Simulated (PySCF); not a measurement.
# RuH4O4+: ligand-field states, part 2 of 2

PySCF 2.14.0. Atoms count from 0. The steps go on from the part before.

## (6) Ligand-field states: state-averaged CASSCF (bond length × 1.08)

Job settings and geometry (Å):

```
{"job": {"kind": "lf", "basis": {"metal": "x2c-TZVPall", "ligand": "x2c-SVPall"}, "nevpt": true, "reuse": true}, "charge": 1, "metal": "Ru", "open_shell": "d3"}
Ru     0.000000     0.000000     0.000000
O      1.106780     1.106780     1.106781
H      0.852864     1.984235     1.418550
O     -1.106780    -1.106780     1.106781
H     -0.852864    -1.984235     1.418550
O     -1.106780     1.106780    -1.106781
H     -1.984235     0.852864    -1.418550
O      1.106780    -1.106780    -1.106781
H      1.984235    -0.852864    -1.418550
```

Method: state-averaged CASSCF of the metal d shell, SC-NEVPT2 on the averaged canonical orbitals, state-interaction spin-orbit coupling.

Log:

```text
basis functions 139, electrons 79, active (3e, 5o)
start from the orbitals of the previous structure
stage 1: DIIS on the effective Fock matrix, level shift 0.30
cycle   1  E = -4828.6039359585  dE = -4.829e+03  max|g| = 2.224e+00
cycle   2  E = -4829.1777766602  dE = -5.738e-01  max|g| = 1.802e-01
cycle   3  E = -4829.2008327617  dE = -2.306e-02  max|g| = 3.303e-02
cycle   4  E = -4829.2031313010  dE = -2.299e-03  max|g| = 1.192e-02
cycle   5  E = -4829.2033400612  dE = -2.088e-04  max|g| = 1.390e-02
cycle   6  E = -4829.2035451701  dE = -2.051e-04  max|g| = 5.273e-03
cycle   7  E = -4829.2035809065  dE = -3.574e-05  max|g| = 3.586e-03
cycle   8  E = -4829.2035936585  dE = -1.275e-05  max|g| = 2.263e-03
cycle   9  E = -4829.2035983489  dE = -4.690e-06  max|g| = 1.224e-03
cycle  10  E = -4829.2036001002  dE = -1.751e-06  max|g| = 7.302e-04
cycle  11  E = -4829.2036008456  dE = -7.454e-07  max|g| = 4.424e-04
cycle  12  E = -4829.2036011253  dE = -2.797e-07  max|g| = 2.910e-04
cycle  13  E = -4829.2036012610  dE = -1.356e-07  max|g| = 2.291e-04
cycle  14  E = -4829.2036013179  dE = -5.693e-08  max|g| = 1.795e-04
cycle  15  E = -4829.2036013461  dE = -2.822e-08  max|g| = 1.320e-04
cycle  16  E = -4829.2036013621  dE = -1.596e-08  max|g| = 8.667e-05
cycle  17  E = -4829.2036013700  dE = -7.938e-09  max|g| = 5.338e-05
cycle  18  E = -4829.2036013739  dE = -3.853e-09  max|g| = 4.083e-05
cycle  19  E = -4829.2036013755  dE = -1.679e-09  max|g| = 4.395e-05
cycle  20  E = -4829.2036013765  dE = -9.195e-10  max|g| = 3.955e-05
cycle  21  E = -4829.2036013776  dE = -1.122e-09  max|g| = 2.651e-05
cycle  22  E = -4829.2036013784  dE = -7.858e-10  max|g| = 1.944e-05
cycle  23  E = -4829.2036013787  dE = -3.811e-10  max|g| = 1.409e-05
cycle  24  E = -4829.2036013790  dE = -2.392e-10  max|g| = 9.943e-06
converged average energy = -4829.2036013790

 mult deg   label        CASSCF/cm-1   NEVPT2/cm-1
   2   1   2A                  0.0           0.0
   2   1   2B               4094.0       11308.9
   4   2   4E               4740.4       11596.1
   2   2   2E              13065.7       12535.0
   4   1   4A               6343.5       14641.3
   2   2   2E              15917.5       18787.9
   4   1   4B              16203.6       20553.6
   2   1   2B              19105.8       20909.0
   2   1   2A              16792.9       21277.7
   2   2   2E              19114.1       21960.2
   2   1   2A              20674.6       24785.7
   4   2   4E              21985.0       26971.4
   2   1   2A              25298.1       27361.8
   2   1   2A              32133.6       29562.4
   2   1   2B              30622.7       30915.0
   2   1   2B              31880.3       31423.9
   2   2   2E              35955.8       34513.1
   2   2   2E              33753.6       34625.7
   2   1   2B              28039.8       34908.1
   4   2   4E              29335.7       36311.9
   2   2   2E              30246.9       36404.8
   4   1   4A              31103.9       37392.8
   2   1   2B              44975.2       42244.0
   2   1   2B              39588.6       42256.4
   2   1   2A              39811.0       43362.0
   2   1   2A              36484.0       43655.8
   2   2   2E              40893.4       43838.2
   2   1   2B              42873.2       44858.9
   2   2   2E              41893.9       45579.7
   4   1   4B              38031.2       45824.5
   2   1   2A              48107.4       50374.1
   2   1   2A              50056.6       50659.7
   2   2   2E              50163.7       50707.3
   2   1   2B              57598.8       51033.8
   2   1   2A              62664.2       54405.1
   2   2   2E              64304.4       56448.4
   2   1   2B              65306.7       56878.7

spin-orbit levels / cm-1
      0.00  x2  2A 0.98
  10225.99  x2  4E 0.50 2B 0.48
  11544.89  x2  4E 0.97
  11701.66  x2  4E 0.88 2E 0.09
  12012.48  x2  4E 0.97
  12513.29  x2  2E 0.88 4E 0.10
  12523.51  x2  2B 0.49 4E 0.48
  12919.53  x2  2E 0.95
  14813.96  x2  4A 0.97
  14888.75  x2  4A 0.95 4E 0.03
  18626.01  x2  2E 0.83 4B 0.15
  18747.03  x2  2E 0.92 4B 0.06
  20970.93  x2  4B 0.53 2B 0.39 2E 0.03
  21018.14  x2  2B 0.56 4B 0.38 2E 0.03
  21146.27  x2  4B 0.78 2E 0.13 2E 0.06
  21295.76  x2  2A 0.84 2E 0.14
  22097.66  x2  2E 0.95
  22198.61  x2  2E 0.76 2A 0.14 4B 0.05
  24689.68  x2  2A 0.88 4E 0.09
  27202.32  x2  4E 0.99
  27276.19  x2  4E 0.97
  27284.09  x2  4E 0.97
  27457.34  x2  4E 0.84 2A 0.09 2A 0.06
  27708.22  x2  2A 0.91 4E 0.07
  29839.88  x2  2A 0.98
  31170.88  x2  2B 0.97
  31607.74  x2  2B 0.96
  34547.38  x2  2E 0.56 2B 0.26 2E 0.12
  34675.17  x2  2E 0.78 2E 0.19
  34754.06  x2  2E 0.40 2B 0.38 2E 0.09
```

It took 8.3 s on 1 thread of Arm Neoverse V2, shared host; peak memory 0.33 GiB.

Warnings kept with the result: strongly covalent, metal-shell active space is small for this complex.

From this job:

```tsv
quantity	value
spin-orbit constant ζ	822 cm⁻¹
```

Powder susceptibility:

```tsv
T (K)	χT (cm³ K/mol)	μ(eff)
2	0.319	1.60
20	0.320	1.60
100	0.326	1.61
300	0.340	1.65
```

## (7) The runs side by side

From the NEVPT2 states (cm⁻¹; the spread is that of the fitted one-electron ligand-field levels):

```tsv
step	setting	ground state	next state	orbital spread	Racah B	ζ	μ(eff), 300 K
2	as given	2A	2B at 11647	24652	491	800	1.65
5	bond length × 1.04	2A	2B at 11404	22000	489	817	1.64
6	bond length × 1.08	2A	2B at 11309	19785	484	822	1.65
```

## (8) Outcome

This closing draws on all 2 parts.

| quantity | value |
| --- | --- |
| spin-orbit constant ζ (step 2, state-averaged CASSCF) | 800 cm⁻¹ |
| ground multiplicity, μ(eff) at 300 K (step 2, 4 donors at 1.78 Å) | 2, 1.65 μB |
| ground multiplicity, μ(eff) at 300 K (step 5, 4 donors at 1.85 Å) | 2, 1.64 μB |
| ground multiplicity, μ(eff) at 300 K (step 6, 4 donors at 1.92 Å) | 2, 1.65 μB |

In step 2 ζ is 57 % of the free ion's 1398 cm⁻¹: an effective value, diluted by mixing with the ligands. In step 2, χT goes from 0.32 at 2 K to 0.34 cm³ K/mol at 300 K: nearly flat, so one level governs the whole range. Steps 3, 4 are set aside: its active space failed the test for the metal's shell. The spread of the ligand-field levels runs from 19785 cm⁻¹ (bond length × 1.08) to 24652 cm⁻¹ (as given); μ(eff) at 300 K: 1.64 to 1.65 μB. The bonding is strongly covalent, and an active space of the metal's shell alone is small for it, so these values are rough.
